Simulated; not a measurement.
**BLYP/6-31G(d) (spherical functions) run of CHClFNOSi (SMILES O=C=N[SiH](F)Cl)**

What is the vertical singlet–triplet gap of CHClFNOSi at BLYP/6-31G* (spherical functions)? 

The results are computed with an electronic-structure code.

144 further runs of the same task are left out: 144 set aside as unsound or not needed. Runs told in other sessions of the task aren't counted.

## Step 1: The structure to begin with

CHClFNOSi has 7 atoms, charge 0, and is taken as a singlet. As SMILES, `O=C=N[SiH](F)Cl`. Geometry: relaxed at PBE0-D4/def2-TZVP. This is one conformer, not always the lowest.

Bond lengths: O1–C2 1.159 Å, C2–N3 1.198 Å, N3–Si4 1.686 Å, Si4–F5 1.581 Å, Si4–Cl6 2.029 Å, Si4–H7 1.466 Å. Angles: O1–C2–N3 177.6°, C2–N3–Si4 156.6°, N3–Si4–F5 108.1°, N3–Si4–Cl6 110.5°, F5–Si4–Cl6 108.3°, N3–Si4–H7 110.6°, F5–Si4–H7 109.0°, Cl6–Si4–H7 110.3°.

## Step 2: The energy at BLYP/6-31G(d) (spherical functions)

The input, in.yaml:

```yaml
crystal:
  periodic: [false, false, false]
  atoms:
    - {symbol: O, position_ang: [0.815200, -2.357500, 1.658700]}
    - {symbol: C, position_ang: [0.512200, -1.559700, 0.874600]}
    - {symbol: "N", position_ang: [0.199300, -0.771000, 0.028300]}
    - {symbol: Si, position_ang: [-0.274200, 0.722000, -0.596700]}
    - {symbol: F, position_ang: [0.917700, 1.292700, -1.464400]}
    - {symbol: Cl, position_ang: [-0.652900, 2.033600, 0.904000]}
    - {symbol: H, position_ang: [-1.456100, 0.571700, -1.450200]}
basis:
  gaussian:
    orbitals: 6-31G_st_-spherical.json
hamiltonian:
  xc: {name: BLYP}
accuracy: high
output: {orbitals: {seedname: orbitals}}
```

The basis set 6-31G* is read from a file made from the Basis Set Exchange's data (not shown).

Run with:

```
$ dft run in.yaml --threads 1 --pin off --max-ram 3480MiB --events-out events.jsonl --progress --plain --runs-dir runs
```

Log:

```text
Warning: RAYON_NUM_THREADS=1 ignored (pool sized by the plan → 1); use --threads N
Functional definition: BLYP
  name "BLYP"
  parameter beta = 0.0042
  parameter a = 0.04918
  parameter b = 0.132
  parameter c = 0.2533
  parameter d = 0.349
  exchange = b88_x(beta = beta)
  correlation = lyp_c(a = a, b = b, c = c, d = d)
1979 factors; integrals over basis functions are off by at most 6.2e-9 eV
mean field evaluation 1: about -27700.3812 eV, gradient 6.8e1 eV
mean field evaluation 2: about -27682.5997 eV, gradient 1.2e2 eV
mean field evaluation 4: about -27708.4762 eV, gradient 1.1e1 eV
mean field evaluation 8: about -27708.7324 eV, gradient 7.9e-1 eV
mean field evaluation 16: about -27708.7340 eV, gradient 6.5e-5 eV
mean field -27708.73403469 eV, -1018.2771941202 hartree, gradient 3.7e-8 eV, S^2 0.000000; 0 other end points of the search recorded, 0 dependent functions left out
reference -27708.73408641 eV, -1018.2771960209 hartree; 31, 31 occupied and 63, 63 virtual orbitals, 1979 factors
Total energy: -27708.73408641 eV, -1018.2771960209 hartree
```

Run time: 6.9 s. Hardware: 1 thread of Arm Neoverse V2, shared host; peak memory 0.23 GiB.

## Step 3: The triplet at the same level

The input, job.yaml:

```yaml
crystal:
  periodic: [false, false, false]
  atoms:
    - {symbol: O, position_ang: [0.815200, -2.357500, 1.658700]}
    - {symbol: C, position_ang: [0.512200, -1.559700, 0.874600]}
    - {symbol: "N", position_ang: [0.199300, -0.771000, 0.028300]}
    - {symbol: Si, position_ang: [-0.274200, 0.722000, -0.596700]}
    - {symbol: F, position_ang: [0.917700, 1.292700, -1.464400]}
    - {symbol: Cl, position_ang: [-0.652900, 2.033600, 0.904000]}
    - {symbol: H, position_ang: [-1.456100, 0.571700, -1.450200]}
basis:
  gaussian: {orbitals: 6-31G_st_-spherical.json}
magnetization: {spin_polarized: true, initial_magnetization: 2}
hamiltonian: {xc: {name: BLYP}}
accuracy: high
output: {orbitals: {seedname: orbitals}}
```

The basis set 6-31G* is read from a file made from the Basis Set Exchange's data (not shown).

Run with:

```
$ dft run job.yaml --threads 1 --pin off --max-ram 3480MiB --events-out events.jsonl --progress --plain --runs-dir runs
```

Log:

```text
Warning: RAYON_NUM_THREADS=1 ignored (pool sized by the plan → 1); use --threads N
[... 9 set-up lines as earlier in the session ...]
1979 factors; integrals over basis functions are off by at most 6.2e-9 eV
mean field evaluation 1: about -27684.9901 eV, gradient 5.6e1 eV
mean field evaluation 2: about -27510.0257 eV, gradient 1.6e2 eV
mean field evaluation 4: about -27688.0075 eV, gradient 4.8e1 eV
mean field evaluation 8: about -27702.2979 eV, gradient 2.4e0 eV
mean field evaluation 16: about -27702.3356 eV, gradient 3.1e-2 eV
mean field evaluation 32: about -27702.3359 eV, gradient 1.5e-5 eV
mean field evaluation 64: about -27701.6954 eV, gradient 6.1e0 eV
mean field evaluation 96: about -27701.9434 eV, gradient 9.5e-1 eV
mean field -27702.33588044 eV, -1018.0420662885 hartree, gradient 5.6e-8 eV, S^2 2.002451; 10 other end points of the search recorded, 0 dependent functions left out
reference -27702.33593281 eV, -1018.0420682132 hartree; 32, 30 occupied and 62, 64 virtual orbitals, 1979 factors
Total energy: -27702.33593281 eV, -1018.0420682132 hartree
```

Run time: 32 s. Hardware: 1 thread of Arm Neoverse V2, shared host; peak memory 0.31 GiB.

## Step 4: What came out

Level: BLYP/6-31G* (spherical functions).

| quantity | value |
| --- | --- |
| singlet: total energy | -1018.27720 Eh |
| singlet: HOMO energy | -7.57 eV |
| singlet: LUMO energy | -0.82 eV |
| singlet: HOMO–LUMO gap | 6.75 eV |
| triplet: total energy | -1018.04207 Eh |
| triplet: HOMO energy (highest over α and β) | -1.35 eV |
| triplet: ⟨S²⟩ | 2.002 |
| vertical energy of the triplet above the singlet | 6.398 eV |

**Reading.** At this shape the triplet lies 6.40 eV (148 kcal/mol) above the singlet.
